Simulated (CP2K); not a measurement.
**InSiH3ClO (SMILES [SiH3][O][In][Cl]): GFN2-xTB**

Aim: the vertical ionisation energy of InSiH3ClO at GFN2-xTB, from 2 runs. 

The calculation is run with CP2K 2026.2.

5 further runs of the same task are left out: 3 that didn't finish, 2 set aside as unsound or not needed.

**1. The system as given**

The species is InSiH3ClO (7 atoms), meant as a doublet with charge 0. As SMILES, `[SiH3][O][In][Cl]`. Geometry: relaxed at PBE0-D4/def2-TZVP. This is one conformer, not always the lowest.

Bond lengths: Si1–O2 1.634 Å, O2–In3 1.993 Å, In3–Cl4 2.351 Å, Si1–H5 1.491 Å, Si1–H6 1.486 Å, Si1–H7 1.491 Å. Angles: Si1–O2–In3 137.3°, O2–In3–Cl4 115.6°, O2–Si1–H5 111.6°, O2–Si1–H6 108.5°, O2–Si1–H7 111.6°, H5–Si1–H6 108.8°, H5–Si1–H7 107.5°, H6–Si1–H7 108.8°.

**2. The energy at GFN2-xTB**

File run.inp:

```
&GLOBAL
    PROJECT_NAME run
    RUN_TYPE ENERGY
    PRINT_LEVEL MEDIUM
&END GLOBAL

&FORCE_EVAL
    METHOD QS
    &DFT
        MULTIPLICITY 2
        SPIN_POLARIZED T
        &QS
            METHOD XTB
            EPS_DEFAULT 1.0E-10
            &XTB
                GFN_TYPE TBLITE
                &TBLITE
                    METHOD GFN2
                &END TBLITE
                CHECK_ATOMIC_CHARGES F
            &END XTB
        &END QS
        &POISSON
            PERIODIC NONE
            POISSON_SOLVER ANALYTIC
        &END POISSON
        &SCF
            SCF_GUESS ATOMIC
            EPS_SCF 1.0E-06
            MAX_SCF 150
            ADDED_MOS 2
            &DIAGONALIZATION
                ALGORITHM STANDARD
            &END DIAGONALIZATION
            &MIXING
                METHOD DIRECT_P_MIXING
                ALPHA 0.4
            &END MIXING
            &SMEAR ON
                METHOD FERMI_DIRAC
                ELECTRONIC_TEMPERATURE [K] 300
                FIXED_MAGNETIC_MOMENT 1.0
            &END SMEAR
        &END SCF
        &PRINT
            &MOMENTS
                PERIODIC F
                REFERENCE COM
                MAX_MOMENT 1
            &END MOMENTS
            &MO ON
                ENERGIES T
                OCCUPATION_NUMBERS T
                NDIGITS 6
                &EACH
                    QS_SCF 0
                &END EACH
                ADD_LAST NUMERIC
            &END MO
            &HIRSHFELD OFF
            &END HIRSHFELD
        &END PRINT
    &END DFT
    &SUBSYS
        &CELL
            ABC 12.2 15.9 13
            PERIODIC NONE
        &END CELL
        &COORD
            UNIT bohr
            Si     0.0313695     2.1629805     0.8707858
            O      0.3849372    -0.8345031     0.2163736
            In    -0.8269442    -3.2565650    -2.4010860
            Cl     0.6249324    -7.4326708    -1.9675828
            H      0.9376821     3.7974046    -1.2383375
            H      1.5187729     2.7548427     3.1783304
            H     -2.6709389     2.8083220     1.3415166
        &END COORD
        &TOPOLOGY
            &CENTER_COORDINATES
            &END CENTER_COORDINATES
        &END TOPOLOGY
    &END SUBSYS
&END FORCE_EVAL
```

On the command line:

```console
OMP_NUM_THREADS=1 cp2k.psmp -i run.inp -o run.out
```

Output:

```text
CP2K| version string:                                       CP2K version 2026.2
[...]
 GLOBAL| Method name                                                        CP2K
[...]
 GLOBAL| Run type                                                         ENERGY
[...]
                             - Atoms:                                          7
[...]
                             - Spherical basis functions:                     34
[...]
 Number of electrons:                                                         12
[...]
  *** SCF run converged in    24 steps ***
[...]
  Fermi energy:                                                -0.30365676728255
[...]
 TB_DIPOLE| Moment [Debye]         -1.30858718       1.51667661      -1.24683355
 TB_DIPOLE| Derivative [a.u.]       0.00000000       0.00000000       0.00000000
[...]
 ENERGY| Total FORCE_EVAL ( QS ) energy [hartree]            -13.209261142262440
[...]
```

Wall time 0.34 s (1 thread of Arm Neoverse V1, shared host).

**3. The singlet cation**

File calc.inp:

```
&FORCE_EVAL
  METHOD QUICKSTEP
  &DFT
    CHARGE 1
    MULTIPLICITY 1
    # Quickstep
    &QS
      METHOD XTB
      EPS_DEFAULT 1.0E-10
      &XTB
        GFN_TYPE TBLITE
        &TBLITE
          METHOD GFN2
        &END
        CHECK_ATOMIC_CHARGES F
      &END
    &END
    &POISSON
      PERIODIC NONE
      POISSON_SOLVER ANALYTIC
    &END
    # self-consistent field
    &SCF
      SCF_GUESS ATOMIC
      EPS_SCF 1.0E-06
      MAX_SCF 150
      ADDED_MOS 2
      &DIAGONALIZATION
        ALGORITHM STANDARD
      &END
      &MIXING
        METHOD DIRECT_P_MIXING
        ALPHA 0.4
      &END
      &SMEAR ON
        METHOD FERMI_DIRAC
        ELECTRONIC_TEMPERATURE [K] 300
      &END
    &END
    # extra output
    &PRINT
      &MOMENTS
        PERIODIC F
        REFERENCE COM
        MAX_MOMENT 1
      &END
      &MO ON
        ENERGIES T
        OCCUPATION_NUMBERS T
        NDIGITS 6
        &EACH
          QS_SCF 0
        &END
        ADD_LAST NUMERIC
      &END
      &HIRSHFELD OFF
      &END
    &END
  &END
  &SUBSYS
    &CELL
      ABC [angstrom] 12.2 15.9 13
      PERIODIC NONE
    &END
    &COORD
      UNIT bohr
      Si     0.0313695     2.1629805     0.8707858
      O      0.3849372    -0.8345031     0.2163736
      In    -0.8269442    -3.2565650    -2.4010860
      Cl     0.6249324    -7.4326708    -1.9675828
      H      0.9376821     3.7974046    -1.2383375
      H      1.5187729     2.7548427     3.1783304
      H     -2.6709389     2.8083220     1.3415166
    &END
    &TOPOLOGY
      &CENTER_COORDINATES
      &END
    &END
  &END
&END

&GLOBAL
  PROJECT calc
  RUN_TYPE ENERGY
  PRINT_LEVEL MEDIUM
&END
```

On the command line:

```console
OMP_NUM_THREADS=1 cp2k.psmp calc.inp > calc.out
```

Output:

```text
CP2K| version string:                                       CP2K version 2026.2
[...]
 GLOBAL| Method name                                                        CP2K
[...]
 GLOBAL| Run type                                                         ENERGY
[...]
                             - Atoms:                                          7
[...]
                             - Spherical basis functions:                     34
[...]
 Number of electrons:                                                         22
[...]
  *** SCF run converged in    28 steps ***
[...]
  Fermi energy:                                                -0.58298823378894
[...]
 TB_DIPOLE| Moment [Debye]         -0.04613653       4.86953372       1.80140829
 TB_DIPOLE| Derivative [a.u.]       0.00000000       0.00000000       0.00000000
[...]
 ENERGY| Total FORCE_EVAL ( QS ) energy [hartree]            -12.723257480367515
[...]
```

It took 0.3 s on 1 thread of Arm Neoverse V1, shared host.

**4. What came out**

Level: GFN2-xTB.

| quantity | value |
| --- | --- |
| doublet InSiH3ClO: total energy | -13.20926 Eh |
| doublet InSiH3ClO: dipole moment (from atomic charges alone) | 2.36 D |
| doublet InSiH3ClO: HOMO energy (highest over α and β) | -10.65 eV |
| doublet InSiH3ClO: LUMO energy (lowest over α and β) | -10.38 eV |
| doublet InSiH3ClO: dispersion energy | -12.34 kJ/mol |
| singlet cation: total energy | -12.72326 Eh |
| singlet cation: HOMO energy | -15.96 eV |
| singlet cation: LUMO energy | -15.77 eV |
| singlet cation: HOMO–LUMO gap | 0.19 eV |
| singlet cation: dispersion energy | -10.13 kJ/mol |
| vertical ionisation energy (to the singlet cation) | 13.225 eV |

In words: Removing an electron at fixed nuclei costs 13.22 eV (305 kcal/mol). Only the singlet of the ionised species was computed; a triplet could lie lower. xTB total energies overstate such differences by several eV unless an empirical shift is taken off; none is applied here. The dipole (doublet InSiH3ClO) comes from point charges on the atoms alone, without atomic dipoles, so it is partial.
